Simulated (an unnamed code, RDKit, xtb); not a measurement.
# C3H5F3O2Si: which of the isomers drawn lies lowest?, part 2 of 2

Which of a sample of isomers of C3H5F3O2Si is the most stable in the gas at 298.15 K, and what are its properties? The sample is small against all isomers, and the most stable one of this formula need not be in it.

xtb, the unnamed code and PySCF; isolated molecules. Earlier steps stand in the parts before.

## 9. The final energy

Single points at CCSD(T)/def2-SVP + MP2/def2-TZVPP - MP2/def2-SVP on the refined geometries decide the order.

c878c, CCSD(T)/def2-SVP:

input.yaml

```yaml
crystal:
  periodic: [false, false, false]
  atoms:
    - {symbol: C, position_ang: [-3.353629, -1.137943, 1.773463]}
    - {symbol: C, position_ang: [-2.263133, -2.021074, 1.188044]}
    - {symbol: C, position_ang: [-0.378172, -0.616139, 1.191065]}
    - {symbol: F, position_ang: [-0.998622, 0.406386, 1.929237]}
    - {symbol: F, position_ang: [1.896915, 1.044729, 0.831518]}
    - {symbol: F, position_ang: [1.620713, -0.956861, -0.806330]}
    - {symbol: O, position_ang: [-4.025792, -1.474073, 2.712942]}
    - {symbol: O, position_ang: [-1.309852, -1.289061, 0.432836]}
    - {symbol: Si, position_ang: [0.820507, 0.203951, -0.024202]}
    - {symbol: H, position_ang: [-3.497479, -0.164787, 1.231928]}
    - {symbol: H, position_ang: [-1.787221, -2.606481, 1.998110]}
    - {symbol: H, position_ang: [-2.741487, -2.729443, 0.489864]}
    - {symbol: H, position_ang: [0.095056, -1.282404, 1.943996]}
    - {symbol: H, position_ang: [0.134401, 1.089037, -0.984149]}
basis:
  gaussian: {orbitals: def2-SVP}
correlation: {method: ccsd_t, frozen_orbitals: {O: 1, H: 0, F: 1, Si: 5, C: 1}}
```

The run is started by

```console
$ dft run input.yaml --threads 4 --pin off --max-ram 7830MiB --events-out events.jsonl --progress --plain --runs-dir runs
```

The log of the run, cut to the lines that bear on the results:

```text
Warning: RAYON_NUM_THREADS=4 ignored (pool sized by the plan → 4); use --threads N
Functional definition: HF
  name "HF"
[...]
1501 factors; integrals over basis functions are off by at most 1.1e-3 eV
[...]
mean field -23212.51547529 eV, -853.0442097089 hartree, gradient 1.4e-6 eV, S^2 0.000000; 0 other end points of the search recorded, 0 dependent functions left out
13 core orbitals not correlated: weight in the atoms' cores, before any rotation towards them, 1.000 or more for the frozen orbitals, at most 0.000 for the correlated occupied ones
reference -23212.51547529 eV, -853.0442097089 hartree; 27, 27 occupied and 115, 115 virtual orbitals, 1501 factors
second order -38.16602022 eV of doubles, -0.00000000 eV of singles
cycle   1  -38.29993899 eV  change   -1.3e-1 eV  update   1.5e-1
[...]
cycle   9  -39.46975447 eV  change   -2.9e-5 eV  update   4.2e-5
perturbative correction -0.97150937 eV, -0.0357023109 hartree
Total energy: -23252.95673914 eV, -854.5303987431 hartree
```

It took 63 s on 4 threads of Arm Neoverse V1, shared host; peak memory 1.6 GiB.

## 10. c878c at MP2/def2-TZVPP

input.yaml

```yaml
basis:
  gaussian: {orbitals: def2-TZVPP}
crystal:
  periodic: [false, false, false]
  atoms:
    - symbol: C
      position_ang: [-3.353629, -1.137943, 1.773463]
    - symbol: C
      position_ang: [-2.263133, -2.021074, 1.188044]
    - symbol: C
      position_ang: [-0.378172, -0.616139, 1.191065]
    - symbol: F
      position_ang: [-0.998622, 0.406386, 1.929237]
    - symbol: F
      position_ang: [1.896915, 1.044729, 0.831518]
    - symbol: F
      position_ang: [1.620713, -0.956861, -0.806330]
    - symbol: O
      position_ang: [-4.025792, -1.474073, 2.712942]
    - symbol: O
      position_ang: [-1.309852, -1.289061, 0.432836]
    - symbol: Si
      position_ang: [0.820507, 0.203951, -0.024202]
    - symbol: H
      position_ang: [-3.497479, -0.164787, 1.231928]
    - symbol: H
      position_ang: [-1.787221, -2.606481, 1.998110]
    - symbol: H
      position_ang: [-2.741487, -2.729443, 0.489864]
    - symbol: H
      position_ang: [0.095056, -1.282404, 1.943996]
    - symbol: H
      position_ang: [0.134401, 1.089037, -0.984149]
correlation: {method: mp2, frozen_orbitals: {O: 1, H: 0, F: 1, Si: 5, C: 1}}
```

The run is started by

```console
$ dft run input.yaml --threads 4 --pin off --max-ram 7830MiB --events-out events.jsonl --progress --plain --runs-dir runs
```

The log of the run:

```text
Warning: RAYON_NUM_THREADS=4 ignored (pool sized by the plan → 4); use --threads N
[... 2 set-up lines as earlier in the session ...]
  exchange = exact_x
  correlation = 0
2253 factors; integrals over basis functions are off by at most 8.5e-4 eV
mean field evaluation 1: about -23227.6225 eV, gradient 5.7e1 eV
mean field evaluation 2: about -23228.0899 eV, gradient 5.7e1 eV
mean field evaluation 4: about -23234.4395 eV, gradient 5.5e0 eV
mean field evaluation 8: about -23234.5688 eV, gradient 6.7e-1 eV
mean field evaluation 16: about -23234.5713 eV, gradient 5.7e-6 eV
mean field -23234.57134596 eV, -853.8547480058 hartree, gradient 5.7e-6 eV, S^2 0.000000; 0 other end points of the search recorded, 0 dependent functions left out
13 core orbitals not correlated: weight in the atoms' cores, before any rotation towards them, 1.000 or more for the frozen orbitals, at most 0.000 for the correlated occupied ones
reference -23234.57134596 eV, -853.8547480058 hartree; 27, 27 occupied and 320, 320 virtual orbitals, 2253 factors
second order -49.20472659 eV of doubles, -0.00000000 eV of singles
Total energy: -23283.77607254 eV, -855.6629883557 hartree
```

Wall time 12 s (4 threads of Arm Neoverse V1, shared host); peak memory 1.4 GiB.

## 11. c618b at CCSD(T)/def2-SVP

input.yaml

```yaml
basis:
  gaussian:
    orbitals: def2-SVP
crystal:
  periodic: [false, false, false]
  atoms:
    - {symbol: C, position_ang: [0.903140, 2.194937, 1.014961]}
    - {symbol: C, position_ang: [-0.137458, -1.594114, -0.154620]}
    - {symbol: C, position_ang: [0.845436, -2.632674, -0.727472]}
    - {symbol: F, position_ang: [1.411789, -2.163273, -1.846741]}
    - {symbol: F, position_ang: [1.816519, -2.887464, 0.158944]}
    - {symbol: F, position_ang: [0.218501, -3.768062, -1.010910]}
    - {symbol: O, position_ang: [0.496267, -0.464531, 0.129825]}
    - {symbol: O, position_ang: [-1.310654, -1.808815, 0.000142]}
    - {symbol: Si, position_ang: [-0.385987, 0.877924, 0.791978]}
    - {symbol: H, position_ang: [1.695369, 1.856001, 1.700469]}
    - {symbol: H, position_ang: [1.368791, 2.454735, 0.051582]}
    - {symbol: H, position_ang: [0.455656, 3.109572, 1.435713]}
    - {symbol: H, position_ang: [-0.987010, 0.434115, 2.077346]}
    - {symbol: H, position_ang: [-1.435800, 1.257188, -0.190064]}
correlation:
  method: ccsd_t
  frozen_orbitals: {O: 1, H: 0, F: 1, Si: 5, C: 1}
```

The run is started by

```console
$ dft run input.yaml --threads 4 --pin off --max-ram 7830MiB --events-out events.jsonl --progress --plain --runs-dir runs
```

The log of the run, cut to the lines that bear on the results:

```text
Warning: RAYON_NUM_THREADS=4 ignored (pool sized by the plan → 4); use --threads N
[... 2 set-up lines as earlier in the session ...]
[...]
1513 factors; integrals over basis functions are off by at most 1.1e-3 eV
[...]
mean field -23211.87107230 eV, -853.0205283359 hartree, gradient 1.8e-6 eV, S^2 0.000000; 0 other end points of the search recorded, 0 dependent functions left out
13 core orbitals not correlated: weight in the atoms' cores, before any rotation towards them, 1.000 or more for the frozen orbitals, at most 0.000 for the correlated occupied ones
reference -23211.87107230 eV, -853.0205283359 hartree; 27, 27 occupied and 115, 115 virtual orbitals, 1513 factors
second order -38.18981150 eV of doubles, -0.00000000 eV of singles
cycle   1  -38.27075834 eV  change   -8.1e-2 eV  update   1.5e-1
[...]
cycle   9  -39.44142496 eV  change   -2.1e-5 eV  update   2.4e-5
perturbative correction -1.02202737 eV, -0.0375588131 hartree
Total energy: -23252.33452463 eV, -854.5075327818 hartree
```

It took 65 s on 4 threads of Arm Neoverse V1, shared host; peak memory 1.6 GiB.

## 12. The ranking

Energies in kcal/mol from c878c; G adds the thermal terms to the CCSD(T)/def2-SVP + MP2/def2-TZVPP - MP2/def2-SVP energy. The columns left of the relaxed level are at the tight-binding geometries.

```
label                  SMILES     spin  GFN2-xTB  HF/STO-3G  r2SCAN-D4/def2-SVP  r2SCAN-D4/def2-SVP, relaxed  HF/def2-SVP  MP2/def2-SVP  CCSD(T)/def2-SVP + MP2/def2-TZVPP - MP2/def2-SVP     G  share at equilibrium     T1
c878c  O=CCO[C@H](F)[SiH](F)F  singlet       0.0        0.0                 0.0                          0.0          0.0           0.0                                               0.0   0.0               100.0 %  0.014
c618b   C[SiH2]OC(=O)C(F)(F)F  singlet      23.2      -19.8                 9.8                          9.2         14.9          14.3                                              25.2  23.4               < 0.1 %  0.013
c111a   O=C(CC(F)(F)F)O[SiH3]  singlet       6.8      -14.6                11.9                         10.4         13.9          14.1                                              26.5  24.2               < 0.1 %  0.014
```

Lowest found: c878c, `O=CCO[C@H](F)[SiH](F)F`, a singlet. Bond lengths: C1–C2 1.520 Å, C3–F4 1.405 Å, C1–O7 1.203 Å, C2–O8 1.419 Å, C3–O8 1.377 Å, C3–Si9 1.894 Å, F5–Si9 1.612 Å, F6–Si9 1.612 Å, C1–H10 1.123 Å, C2–H11 1.107 Å, C2–H12 1.104 Å, C3–H13 1.111 Å, Si9–H14 1.475 Å. Some angles: C1–C2–O8 112.8°, C2–C1–O7 122.6°, F4–C3–O8 110.2°, F4–C3–Si9 107.5°, O8–C3–Si9 106.7°, C2–O8–C3 114.4°, C3–Si9–F5 107.9°, C3–Si9–F6 108.3°, F5–Si9–F6 107.6°, C1–C2–H11 109.5°.

```xyz
14

C    -3.3536   -1.1379    1.7735
C    -2.2631   -2.0211    1.1880
C    -0.3782   -0.6161    1.1911
F    -0.9986    0.4064    1.9292
F     1.8969    1.0447    0.8315
F     1.6207   -0.9569   -0.8063
O    -4.0258   -1.4741    2.7129
O    -1.3099   -1.2891    0.4328
Si    0.8205    0.2040   -0.0242
H    -3.4975   -0.1648    1.2319
H    -1.7872   -2.6065    1.9981
H    -2.7415   -2.7294    0.4899
H     0.0951   -1.2824    1.9440
H     0.1344    1.0890   -0.9841
```

## 13. Results

The summary covers parts 1 to 2.

| quantity | value |
| --- | --- |
| lowest structure found | O=CCO[C@H](F)[SiH](F)F, singlet |
| next finalist | C[SiH2]OC(=O)C(F)(F)F, singlet, 23.4 kcal/mol higher in G |
| share at equilibrium, among the finalists | 100.0 % |
| funnel | 21 starts, 21 minima at GFN2-xTB, 11 screening runs, 3 relaxed, 3 ranked |

In words: `O=CCO[C@H](F)[SiH](F)F` comes out lowest. The margin of 23.4 kcal/mol over the next finalist is beyond the usual error of the last level; it says nothing of structures that weren't ranked. GFN2-xTB, r2SCAN-D4/def2-SVP, r2SCAN-D4/def2-SVP, relaxed, HF/def2-SVP and MP2/def2-SVP already put its bonding pattern lowest among the structures in one piece; HF/STO-3G favours the singlet C[SiH2]OC(=O)C(F)(F)F. 2 minima inside the window were never screened. The search is not exhaustive (a finite list of starts, one conformer a finalist), so a lower isomer can't be ruled out. Only 8 drawn patterns were tried, so whole families of isomers are missing, and the result ranks this sample alone. The lowest isomer need not be the one that is made and kept in a bottle, which depends on barriers.
